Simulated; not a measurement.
# Nd4As: from a guess to a relaxed structure, part 2 of 3

Where does this trial cell of Nd4As go when cell and atoms are let free?

DFT PBE, scalar-relativistic, plane waves, PAW; 4f electrons in the core of a trivalent norm-conserving potential. The steps go on from the part before.

### 3 A loose first relaxation

Contents of input.yaml:

```yaml
crystal:
  lattice:
    - [5.16667521, 0.0, 0.0]
    - [0.0, 5.16667521, 0.0]
    - [0.0, 0.0, 5.16667521]
  atoms:
    - { symbol: Nd, position: [0.5, 0.0, 0.0] }
    - { symbol: Nd, position: [0.0, 0.5, 0.0] }
    - { symbol: Nd, position: [0.0, 0.0, 0.5] }
    - { symbol: Nd, position: [0.0, 0.0, 0.0] }
    - { symbol: As, position: [0.5, 0.5, 0.5] }
basis:
  ecutwfc: 660
kpoints:
  mp_grid: { grid: [4, 4, 4] }
hamiltonian:
  xc: pbe
  pseudopotentials:
    kind: paw
    paw: { Nd: "pseudopotentials/pbe/nc/lanthanide_3plus/Nd.nc.paw" }
scf:
  occupations: { method: gaussian, width: 0.1 }
  lower_state_search: "off"
output:
  forces: true
  stress: true
  eigenvalues: true
relax:
  adjacent_minimum: "off"
  f_tol: 0.04
  max_steps: 70
  cell: { stress_tol: 0.4 }
```

Run with:

```bash
$ dft run input.yaml --threads 1 --pin off --max-ram 2560MiB --backend cpu --events-out ev --progress --plain --runs-dir out
```

The program printed:

```text
Warning: RAYON_NUM_THREADS=1 ignored (pool sized by the plan → 1); use --threads N
Nd: read from a norm-conserving record beside PAW files; such a site has no one-centre terms, and under a hybrid no exact exchange with its core (scaled_semilocal), whatever hamiltonian.pseudopotentials.frozen_core_exchange says
Engine: dft, x86_64-unknown-linux-gnu
Pseudopotentials: kind: paw
Pseudopotential: Nd, nc, valence charge 11, recommended cutoff 653.07327 eV (normal), <dir>
Pseudopotential: As, paw, valence charge 15, recommended cutoff 420 eV (normal), As.paw
Functional definition: PBE
  parameter kappa = 0.804
  parameter beta = 0.06672455060314922
  exchange = pbe_x(kappa = kappa, mu = beta*pi^2/3)
  correlation = pbe_c(beta = beta)
Crystal: 5 atoms, lattice volume = 137.922 Å³
Basis set: ecut = 660 eV, 5377 PW (Γ), exchange–correlation on 90×90×90 points (8 copies of the dense FFT grid, shifted against one another)
Bands: 36, of which v1, the nominal top of the filled ones, is band 30 counted from 1 (29 counted from 0)
Symmetry: 48 space group operations
Space group: Pm-3m (ITA 221), of the structure as read, at distance tolerance 5.2e-5 Å
k-points: 10 of 64
Non-local potential: Nd, projectors of the file, l = 0: 2, l = 1: 2, l = 2: 2, l = 3: 1
Non-local potential: As, projectors of the file, l = 0: 2, l = 1: 2, l = 2: 3, l = 3: 1
PAW form: soft (Blöchl's): semilocal exchange-correlation on the pseudo side does not see the compensation charge
PAW one-centre angular grid: As, 590 points (default); XC on 64 Gauss nodes
Initial density: superposition of atomic densities (chi_scale 0.1, normalization cell, long waves kept (reshape's long-wave potential 0.01 eV rms))
Initial wavefunctions: pseudopotential atomic-orbital guess
Functional: x = pbe(κ = 0.804, μ = 0.2195149727645171), c = pbe(β = 0.06672455060314922)
SCF iter   1: F=—  HF=-9031.115544 eV  |F-HF|=—  |Δ(HF+E_count)|=         —  Δρ=1.24e-1  dr2=1.06e2  ethr=3.10e-3  ⟨swp⟩=6.0  Hψ=1469  notcnv=0
preconditioner: auto → Resta (q_TF=auto, 2.368 Å⁻¹)  ε∞=10.3  [insulator: Δε(μ)=0.118 eV  Ē_g=4.273 eV  σ=0.100 eV  W_gap=0.58  n_scr=26 (ndim 8)  ℏωp=13.0 eV  f_vac=0.000  D(μ)=4.88/eV (n_scr^D=32)  ε∞_Penn≈10.3]
SCF iter   2: F=—  HF=-9012.264622 eV  |F-HF|=—  |Δ(HF+E_count)|=    1.89e1  Δρ=3.31e-2  dr2=5.56e0  ethr=3.10e-3  ⟨swp⟩=5.2  Hψ=1012  notcnv=0  defer=8
preconditioner: auto → Kerker (q_TF=auto, 2.368 Å⁻¹)  [metal: Δε(μ)=0.074 eV  Ē_g=3.986 eV  σ=0.100 eV  W_gap=0.40  n_scr=26 (ndim 8)  ℏωp=13.0 eV  f_vac=0.000  D(μ)=6.44/eV (n_scr^D=56)]
SCF iter   3: F=—  HF=-9010.949879 eV  |F-HF|=—  |Δ(HF+E_count)|=    1.31e0  Δρ=1.52e-2  dr2=4.75e-1  ethr=3.10e-3  ⟨swp⟩=3.5  Hψ=806  notcnv=0  defer=8
SCF iter   4: F=—  HF=-9010.816632 eV  |F-HF|=—  |Δ(HF+E_count)|=   1.33e-1  Δρ=6.55e-3  dr2=7.70e-2  ethr=8.05e-4  ⟨swp⟩=3.5  Hψ=587  notcnv=0  defer=5
SCF iter   5: F=—  HF=-9010.797093 eV  |F-HF|=—  |Δ(HF+E_count)|=   1.95e-2  Δρ=1.84e-3  dr2=8.25e-3  ethr=1.30e-4  ⟨swp⟩=2.4  Hψ=713  notcnv=0  defer=5
SCF iter   6: F=—  HF=-9010.796165 eV  |F-HF|=—  |Δ(HF+E_count)|=   9.28e-4  Δρ=6.16e-4  dr2=8.06e-4  ethr=1.40e-5  ⟨swp⟩=2.0  Hψ=614  notcnv=0  defer=5
SCF iter   7: F=—  HF=-9010.796033 eV  |F-HF|=—  |Δ(HF+E_count)|=   1.33e-4  Δρ=1.62e-4  dr2=6.15e-5  ethr=1.37e-6  ⟨swp⟩=2.0  Hψ=618  notcnv=0  defer=5
SCF iter   8: F=—  HF=-9010.795991 eV  |F-HF|=—  |Δ(HF+E_count)|=   4.14e-5  Δρ=4.26e-5  dr2=3.52e-6  ethr=1.04e-7  ⟨swp⟩=2.2  Hψ=656  notcnv=0  defer=5
SCF iter   9: F=—  HF=-9010.795992 eV  |F-HF|=—  |Δ(HF+E_count)|=   9.75e-7  Δρ=8.37e-6  dr2=1.01e-7  ethr=5.97e-9  ⟨swp⟩=2.0  Hψ=455  notcnv=0  defer=5
SCF iter  10: F=-9010.795992 eV  HF=-9010.795992 eV  |F-HF|=1.88e-9  |Δ(HF+E_count)|=   1.67e-8  Δρ=1.27e-6  dr2=4.20e-9  ethr=1.69e-10  ⟨swp⟩=10.6  Hψ=1858  notcnv=0
SCF 1 converged in 10 iterations: F = -9010.795992 eV  dr2 = 4.20e-9
relax step   1: F+E_penalty+E_count = -9010.79599215 eV  Δ(F+E_penalty+E_count) = +0.000e0 eV  max|allowed force component| = 8.309e-30 eV/Å  Δτ_max = 0.0000 Å  P = +15.510 GPa  Ω = 137.922 Å³  (10 SCF iters, dr2 threshold 1.00e-7 eV, accepted)
Crystal: 5 atoms, lattice volume = 158.967 Å³
Basis set: ecut = 660 eV, 6043 PW (Γ), exchange–correlation on 90×90×90 points (8 copies of the dense FFT grid, shifted against one another)
Initial density: handed on by an earlier stage of this run
Initial wavefunctions: those handed on with the density
SCF iter   1: F=—  HF=-9012.656738 eV  |F-HF|=—  |Δ(HF+E_count)|=         —  Δρ=1.89e-2  dr2=2.64e0  ethr=3.10e-3  ⟨swp⟩=8.0  Hψ=1776  notcnv=0
preconditioner: auto → Resta (q_TF=auto, 2.313 Å⁻¹)  ε∞=10.5  [insulator: Δε(μ)=0.182 eV  Ē_g=3.950 eV  σ=0.100 eV  W_gap=0.76  n_scr=26 (ndim 8)  ℏωp=12.1 eV  f_vac=0.000  D(μ)=2.23/eV (n_scr^D=6)  ε∞_Penn≈10.5]
SCF iter   2: F=—  HF=-9012.159600 eV  |F-HF|=—  |Δ(HF+E_count)|=   4.97e-1  Δρ=7.47e-3  dr2=4.45e-1  ethr=3.10e-3  ⟨swp⟩=2.3  Hψ=503  notcnv=0  defer=5
SCF iter   3: F=—  HF=-9012.067856 eV  |F-HF|=—  |Δ(HF+E_count)|=   9.17e-2  Δρ=2.87e-3  dr2=1.42e-2  ethr=7.54e-4  ⟨swp⟩=3.1  Hψ=649  notcnv=0  defer=5
SCF iter   4: F=—  HF=-9012.063528 eV  |F-HF|=—  |Δ(HF+E_count)|=   4.33e-3  Δρ=1.47e-3  dr2=4.84e-3  ethr=2.41e-5  ⟨swp⟩=2.2  Hψ=666  notcnv=0  defer=4
SCF iter   5: F=—  HF=-9012.062724 eV  |F-HF|=—  |Δ(HF+E_count)|=   8.03e-4  Δρ=4.30e-4  dr2=1.02e-3  ethr=8.20e-6  ⟨swp⟩=2.0  Hψ=476  notcnv=0  defer=4
SCF iter   6: F=—  HF=-9012.062580 eV  |F-HF|=—  |Δ(HF+E_count)|=   1.45e-4  Δρ=1.28e-4  dr2=4.39e-5  ethr=1.73e-6  ⟨swp⟩=2.0  Hψ=423  notcnv=0  defer=4
SCF iter   7: F=—  HF=-9012.062518 eV  |F-HF|=—  |Δ(HF+E_count)|=   6.18e-5  Δρ=3.28e-5  dr2=3.05e-6  ethr=7.43e-8  ⟨swp⟩=2.5  Hψ=634  notcnv=0  defer=4
SCF iter   8: F=-9012.062518 eV  HF=-9012.062518 eV  |F-HF|=1.04e-7  |Δ(HF+E_count)|=   4.17e-8  Δρ=9.78e-6  dr2=2.50e-7  ethr=8.47e-10  ⟨swp⟩=10.2  Hψ=1849  notcnv=0
SCF 2 converged in 8 iterations: F = -9012.062518 eV  dr2 = 2.50e-7
relax step   2: F+E_penalty+E_count = -9012.06251804 eV  Δ(F+E_penalty+E_count) = -1.267e0 eV  max|allowed force component| = 5.180e-30 eV/Å  Δτ_max = 0.0000 Å  P = +5.133 GPa  Ω = 158.967 Å³  energy of the carried Pulay correction = -5.194e-4 eV  (8 SCF iters, dr2 threshold 5.00e-7 eV, accepted)
Crystal: 5 atoms, lattice volume = 171.912 Å³
Basis set: ecut = 660 eV, 6619 PW (Γ), exchange–correlation on 90×90×90 points (8 copies of the dense FFT grid, shifted against one another)
iter 1 solved again at ethr=1.48e-3 eV; its pass at ethr=3.10e-3 eV (dr2=8.72e-1 eV) is discarded
SCF iter   1: F=—  HF=-9012.500465 eV  |F-HF|=—  |Δ(HF+E_count)|=         —  Δρ=1.01e-2  dr2=8.77e-1  ethr=1.48e-3  ⟨swp⟩=1.0  Hψ=2099  notcnv=0
preconditioner: auto → Resta (q_TF=auto, 2.283 Å⁻¹)  ε∞=11.5  [insulator: Δε(μ)=0.169 eV  Ē_g=3.598 eV  σ=0.100 eV  W_gap=0.74  n_scr=32 (ndim 8)  ℏωp=11.7 eV  f_vac=0.000  D(μ)=1.97/eV (n_scr^D=6)  ε∞_Penn≈11.5]
SCF iter   2: F=—  HF=-9012.347818 eV  |F-HF|=—  |Δ(HF+E_count)|=   1.53e-1  Δρ=3.51e-3  dr2=1.04e-1  ethr=1.48e-3  ⟨swp⟩=2.5  Hψ=486  notcnv=0
SCF iter   3: F=—  HF=-9012.326887 eV  |F-HF|=—  |Δ(HF+E_count)|=   2.09e-2  Δρ=1.35e-3  dr2=5.06e-3  ethr=1.77e-4  ⟨swp⟩=2.1  Hψ=680  notcnv=0  defer=1
SCF iter   4: F=—  HF=-9012.325635 eV  |F-HF|=—  |Δ(HF+E_count)|=   1.25e-3  Δρ=7.29e-4  dr2=1.37e-3  ethr=8.58e-6  ⟨swp⟩=2.0  Hψ=600  notcnv=0  defer=1
SCF iter   5: F=—  HF=-9012.325378 eV  |F-HF|=—  |Δ(HF+E_count)|=   2.57e-4  Δρ=1.71e-4  dr2=1.26e-4  ethr=2.32e-6  ⟨swp⟩=2.0  Hψ=623  notcnv=0  defer=1
SCF iter   6: F=—  HF=-9012.325321 eV  |F-HF|=—  |Δ(HF+E_count)|=   5.70e-5  Δρ=9.13e-5  dr2=4.26e-5  ethr=2.14e-7  ⟨swp⟩=2.2  Hψ=537  notcnv=0  defer=1
SCF iter   7: F=—  HF=-9012.325313 eV  |F-HF|=—  |Δ(HF+E_count)|=   7.65e-6  Δρ=3.70e-5  dr2=7.07e-6  ethr=7.21e-8  ⟨swp⟩=2.3  Hψ=497  notcnv=0  defer=1
SCF iter   8: F=-9012.325312 eV  HF=-9012.325312 eV  |F-HF|=4.52e-8  |Δ(HF+E_count)|=   9.32e-7  Δρ=6.28e-6  dr2=1.21e-7  ethr=8.47e-10  ⟨swp⟩=8.1  Hψ=1930  notcnv=0
SCF 3 converged in 8 iterations: F = -9012.325312 eV  dr2 = 1.21e-7
relax step   3: F+E_penalty+E_count = -9012.32531236 eV  Δ(F+E_penalty+E_count) = -2.628e-1 eV  max|allowed force component| = 7.058e-29 eV/Å  Δτ_max = 0.0000 Å  P = +1.600 GPa  Ω = 171.912 Å³  energy of the carried Pulay correction = -8.041e-4 eV  (8 SCF iters, dr2 threshold 5.00e-7 eV, accepted)
Crystal: 5 atoms, lattice volume = 181.555 Å³
Basis set: ecut = 660 eV, 6979 PW (Γ), exchange–correlation on 90×90×90 points (8 copies of the dense FFT grid, shifted against one another)
iter 1 solved again at ethr=7.39e-4 eV; its pass at ethr=3.10e-3 eV (dr2=4.36e-1 eV) is discarded
SCF iter   1: F=—  HF=-9012.441388 eV  |F-HF|=—  |Δ(HF+E_count)|=         —  Δρ=6.79e-3  dr2=4.36e-1  ethr=7.39e-4  ⟨swp⟩=1.0  Hψ=2116  notcnv=0
preconditioner: auto → Resta (q_TF=auto, 2.262 Å⁻¹)  ε∞=12.1  [insulator: Δε(μ)=0.160 eV  Ē_g=3.412 eV  σ=0.100 eV  W_gap=0.72  n_scr=32 (ndim 8)  ℏωp=11.4 eV  f_vac=0.000  D(μ)=2.37/eV (n_scr^D=6)  ε∞_Penn≈12.1]
SCF iter   2: F=—  HF=-9012.369519 eV  |F-HF|=—  |Δ(HF+E_count)|=   7.19e-2  Δρ=2.08e-3  dr2=3.98e-2  ethr=7.39e-4  ⟨swp⟩=2.3  Hψ=438  notcnv=0
preconditioner: auto → Kerker (q_TF=auto, 2.262 Å⁻¹)  [metal: Δε(μ)=0.048 eV  Ē_g=3.350 eV  σ=0.100 eV  W_gap=0.26  n_scr=32 (ndim 8)  ℏωp=11.4 eV  f_vac=0.000  D(μ)=4.00/eV (n_scr^D=26)]
SCF iter   3: F=—  HF=-9012.362618 eV  |F-HF|=—  |Δ(HF+E_count)|=   6.90e-3  Δρ=9.36e-4  dr2=2.39e-3  ethr=6.75e-5  ⟨swp⟩=2.0  Hψ=636  notcnv=0
SCF iter   4: F=—  HF=-9012.362178 eV  |F-HF|=—  |Δ(HF+E_count)|=   4.41e-4  Δρ=5.21e-4  dr2=7.69e-4  ethr=4.04e-6  ⟨swp⟩=2.0  Hψ=583  notcnv=0
SCF iter   5: F=—  HF=-9012.362049 eV  |F-HF|=—  |Δ(HF+E_count)|=   1.29e-4  Δρ=1.46e-4  dr2=1.12e-4  ethr=1.30e-6  ⟨swp⟩=2.0  Hψ=581  notcnv=0
SCF iter   6: F=—  HF=-9012.361997 eV  |F-HF|=—  |Δ(HF+E_count)|=   5.18e-5  Δρ=7.84e-5  dr2=3.23e-5  ethr=1.89e-7  ⟨swp⟩=2.0  Hψ=518  notcnv=0
SCF iter   7: F=—  HF=-9012.361993 eV  |F-HF|=—  |Δ(HF+E_count)|=   4.57e-6  Δρ=3.31e-5  dr2=6.24e-6  ethr=5.47e-8  ⟨swp⟩=1.8  Hψ=474  notcnv=0
SCF iter   8: F=-9012.361992 eV  HF=-9012.361992 eV  |F-HF|=1.43e-8  |Δ(HF+E_count)|=   7.56e-7  Δρ=4.25e-6  dr2=4.62e-8  ethr=8.47e-10  ⟨swp⟩=7.4  Hψ=1789  notcnv=0
SCF 4 converged in 8 iterations: F = -9012.361992 eV  dr2 = 4.62e-8
relax step   4: F+E_penalty+E_count = -9012.36199183 eV  Δ(F+E_penalty+E_count) = -3.668e-2 eV  max|allowed force component| = 2.524e-30 eV/Å  Δτ_max = 0.0000 Å  P = -0.278 GPa  Ω = 181.555 Å³  energy of the carried Pulay correction = -1.001e-3 eV  (8 SCF iters, dr2 threshold 5.00e-7 eV, accepted)
Basis set: ecut = 660 eV, 6979 PW (Γ), exchange–correlation on 96×96×96 points (8 copies of the dense FFT grid, shifted against one another)
Initial wavefunctions: pseudopotential atomic-orbital guess (no wavefunctions were taken with the density)
iter 1 solved again at ethr=1.31e-7 eV; its pass at ethr=3.10e-3 eV (dr2=7.75e-5 eV) is discarded
SCF iter   1: F=—  HF=-9012.374512 eV  |F-HF|=—  |Δ(HF+E_count)|=         —  Δρ=3.03e-4  dr2=1.57e-5  ethr=1.31e-7  ⟨swp⟩=4.5  Hψ=2657  notcnv=0
preconditioner: auto → Kerker (q_TF=auto, 2.262 Å⁻¹)  [metal: Δε(μ)=0.059 eV  Ē_g=3.338 eV  σ=0.100 eV  W_gap=0.32  n_scr=32 (ndim 8)  ℏωp=11.4 eV  f_vac=0.000  D(μ)=4.77/eV (n_scr^D=26)]
SCF iter   2: F=—  HF=-9012.374557 eV  |F-HF|=—  |Δ(HF+E_count)|=   4.52e-5  Δρ=1.60e-4  dr2=4.26e-6  ethr=2.66e-8  ⟨swp⟩=2.2  Hψ=660  notcnv=0
SCF iter   3: F=—  HF=-9012.374750 eV  |F-HF|=—  |Δ(HF+E_count)|=   1.92e-4  Δρ=4.41e-6  dr2=1.27e-8  ethr=7.22e-9  ⟨swp⟩=2.0  Hψ=658  notcnv=0
SCF iter   4: F=—  HF=-9012.374750 eV  |F-HF|=—  |Δ(HF+E_count)|=  3.07e-10  Δρ=1.86e-6  dr2=3.45e-9  ethr=5.42e-12  ⟨swp⟩=9.6  Hψ=1703  notcnv=0
SCF iter   5: F=-9012.374750 eV  HF=-9012.374750 eV  |F-HF|=2.33e-10  |Δ(HF+E_count)|=  3.00e-10  Δρ=6.14e-7  dr2=6.01e-10  ethr=5.42e-12  ⟨swp⟩=5.0  Hψ=1348  notcnv=0
SCF 5 converged in 5 iterations: F = -9012.374750 eV  dr2 = 6.01e-10
relax step   5: F+E_penalty+E_count = -9012.37474983 eV  Δ(F+E_penalty+E_count) = -1.276e-2 eV  max|allowed force component| = 1.150e-30 eV/Å  Δτ_max = 0.0000 Å  P = -0.108 GPa  Ω = 181.555 Å³  stress off target by 1.08e-1 GPa  SCF on the basis re-selected at this cell (its energy is not comparable with the rows above)  (5 SCF iters)
basis re-selected at this cell: Δ(F+E_penalty+E_count) = -1.276e-2 eV, ΔP = +0.170 GPa vs the last step (what re-selecting the basis moved, of the pressure what is left beyond the Pulay correction that the steps carried, after the strain that the cell walked since its last selection, with what the two solves' SCF thresholds leave and, on support functions, any second-order correction that the steps lacked; it is no measure of the basis error at this ecutwfc). The dense FFT grid was sized anew with the basis: this SCF ran on 48×48×48 points, the steps before it on 45×45×45, so part of this shift can come from that change (see relax.cell in the input reference). This SCF's stress stands 1.08e-1 GPa from its target on what of the cell is left free (relax.cell.stress_tol is 4.00e-1 GPa) and its largest allowed force component is 1.15e-30 eV/Å (relax.f_tol is 4.00e-2 eV/Å): within both
SCF converged after 5 iterations
Free energy (F): -9012.374750 eV
Harris-Foulkes:  -9012.374750 eV  (|F-HF|=2.33e-10)
Internal energy: -9012.350901 eV  (E = F + TS)
E sigma→0 (E₀):  -9012.362826 eV
Entropy (-TS):   -0.023849 eV (-4.770 meV/atom)
Fermi energy:    9.018921 eV
--- Per-component energies (eV) ---
  E_band       = -633.596427
  E_kinetic    = 1075.715208
  E_local      = -4199.183050  (includes V_loc(G=0)·N_el)
  E_nonlocal   = -461.927649
  E_hartree    = 1759.894403
  E_xc         = -1098.010821
  E_vxc        = -800.182196  (∫ρ·V_xc dr)
  E_paw        = -1834.963684  (= ΣΔE_a)
  E_vpaw       = 232.192589  (= ΣTr[D̂ρ^β])
  E_aug_tail   = -0.000004  (compensation charges beyond the density's cutoff)
  E_ewald      = -4253.875305
  E_smearing   = -0.023849  (= −TS)
  E_closure    = 0.000000  (closes the sum)
  Σ components = -9012.374750   (vs F -9012.374750, Δ=0.00e0)
--- Forces (eV/Å), atoms counted from 1 ---
  atom   1  Nd    -0.00000000     0.00000000    -0.00000000
  atom   2  Nd    -0.00000000     0.00000000     0.00000000
  atom   3  Nd     0.00000000     0.00000000     0.00000000
  atom   4  Nd    -0.00000000     0.00000000     0.00000000
  atom   5  As     0.00000000    -0.00000000     0.00000000
  max |Σ_I F_I| component: 2.14e-30 eV/Å
--- Stress (GPa, compression-positive) ---
       -0.107746      -0.000000      -0.000000
       -0.000000      -0.107746      -0.000000
       -0.000000      -0.000000      -0.107746
  P = ⅓ Tr σ = -0.1077 GPa (-1.077 kbar)
--- Band table (eV; the first three rows and the last of 10) ---
  k-point 0: bands = ["-29.7719", "-29.5522", "-29.5522", "-28.0988", "-26.2360", "-26.2360", "-26.2360", "-26.2359", "-26.2359", "-12.2200", "-12.2200", "-12.2200", "-10.5691", "-10.5691", "-10.5691", "-10.5663", "-10.5663", "-10.5663", "-8.1267", "-8.1267", "-8.1267", "-0.5250", "6.5390", "6.5390", "6.5390", "6.8515", "7.6844", "7.6844", "8.1037", "8.1037", "8.1037", "8.6620", "8.6620", "9.2937", "11.0341", "11.0341"]
  k-point 1: bands = ["-29.7415", "-29.5599", "-29.5522", "-28.1342", "-26.2360", "-26.2360", "-26.2360", "-26.2359", "-26.2359", "-12.2066", "-12.2066", "-11.7897", "-10.5859", "-10.5850", "-10.5850", "-10.5713", "-10.5674", "-10.5674", "-8.7819", "-8.1365", "-8.1365", "-0.4866", "6.5152", "6.5936", "6.8416", "6.8416", "7.7650", "7.9861", "8.1694", "8.1694", "8.4009", "8.9778", "9.6745", "9.8283", "10.7570", "11.2151"]
  k-point 2: bands = ["-29.7062", "-29.5717", "-29.5522", "-28.1704", "-26.2360", "-26.2360", "-26.2360", "-26.2359", "-26.2359", "-12.1929", "-12.1929", "-10.9181", "-10.7962", "-10.6026", "-10.6026", "-10.5735", "-10.5672", "-10.5672", "-9.6695", "-8.1462", "-8.1462", "-0.4474", "6.1663", "6.6519", "7.0853", "7.0853", "7.8283", "8.1691", "8.7394", "8.7394", "9.0366", "9.5643", "9.8784", "9.8784", "9.8838", "10.5051"]
  k-point 9: bands = ["-29.5715", "-29.5715", "-29.5715", "-28.3364", "-26.2360", "-26.2360", "-26.2360", "-26.2359", "-26.2359", "-10.9497", "-10.9005", "-10.9005", "-10.7437", "-10.7437", "-10.7437", "-10.4640", "-10.4640", "-10.4640", "-9.8791", "-9.8791", "-9.8791", "-0.4415", "7.4736", "7.4736", "7.4736", "8.2734", "8.2734", "8.2734", "9.4632", "9.7935", "9.7935", "9.7935", "10.4701", "10.4701", "10.4701", "11.4092"]
--- Relaxed structure (4 steps of the walk, 4 accepted, 1 SCFs on fresh bases) ---
  F+E_penalty+E_count = -9012.37474983 eV   max|allowed force component| = 1.150e-30 eV/Å   (the final SCF, on the basis selected at the relaxed cell)
  cell:  # Å, volume = 181.5551 Å³
    - [5.662429820122332, -4.566058909818072e-33, 7.7037197775489426e-34]
    - [-4.566058909818072e-33, 5.662429820122332, 0.0]
    - [7.7037197775489426e-34, 0.0, 5.662429820122332]
  atoms:
    - { symbol: Nd, position: [0.5, 7.765833708820035e-37, 1.2425333933981711e-36] }
    - { symbol: Nd, position: [-2.87335847224966e-36, 0.5, -3.106333483551894e-37] }
    - { symbol: Nd, position: [-5.979691955778904e-36, -2.329750112629559e-36, 0.5] }
    - { symbol: Nd, position: [2.756870966722088e-36, -9.707292136031512e-37, 7.765833709727293e-38] }
    - { symbol: As, position: [0.5, 0.5, 0.5] }
```

It took 76 s on 1 thread of Intel Xeon at 2.50GHz (Skylake/Cascade Lake), shared host; peak memory 0.5 GiB.

Relaxation path:

```
step  energy from step 1 (eV/cell)  largest force component (eV/Å)  pressure (GPa)  volume (Å³)
   1                        0.0000                          0.0000           15.51       137.92
   2                       -1.2665                          0.0000            5.13       158.97
   3                       -1.5293                          0.0000            1.60       171.91
   4                       -1.5660                          0.0000           -0.28       181.56
   5                       -1.5788                          0.0000           -0.11       181.56
```

Step 1 is the start. Step 5 repeats the geometry before it on a plane-wave basis chosen anew for that cell, so its energy need not be comparable with the rows above.

|  | before | after | change |
| --- | --- | --- | --- |
| a (Å) | 5.167 | 5.662 | +9.6 % |
| b (Å) | 5.167 | 5.662 | +9.6 % |
| c (Å) | 5.167 | 5.662 | +9.6 % |
| volume (Å³/atom) | 27.58 | 36.31 | +31.6 % |
| shortest distance (Å) | 2.583 | 2.831 | +9.6 % |
| space group (0.01 Å) | Pm-3m | Pm-3m | same |

Forces and stress were held to the start's 48 operations: a distortion of lower symmetry was not tested.

(Continued in part 3 of 3.)
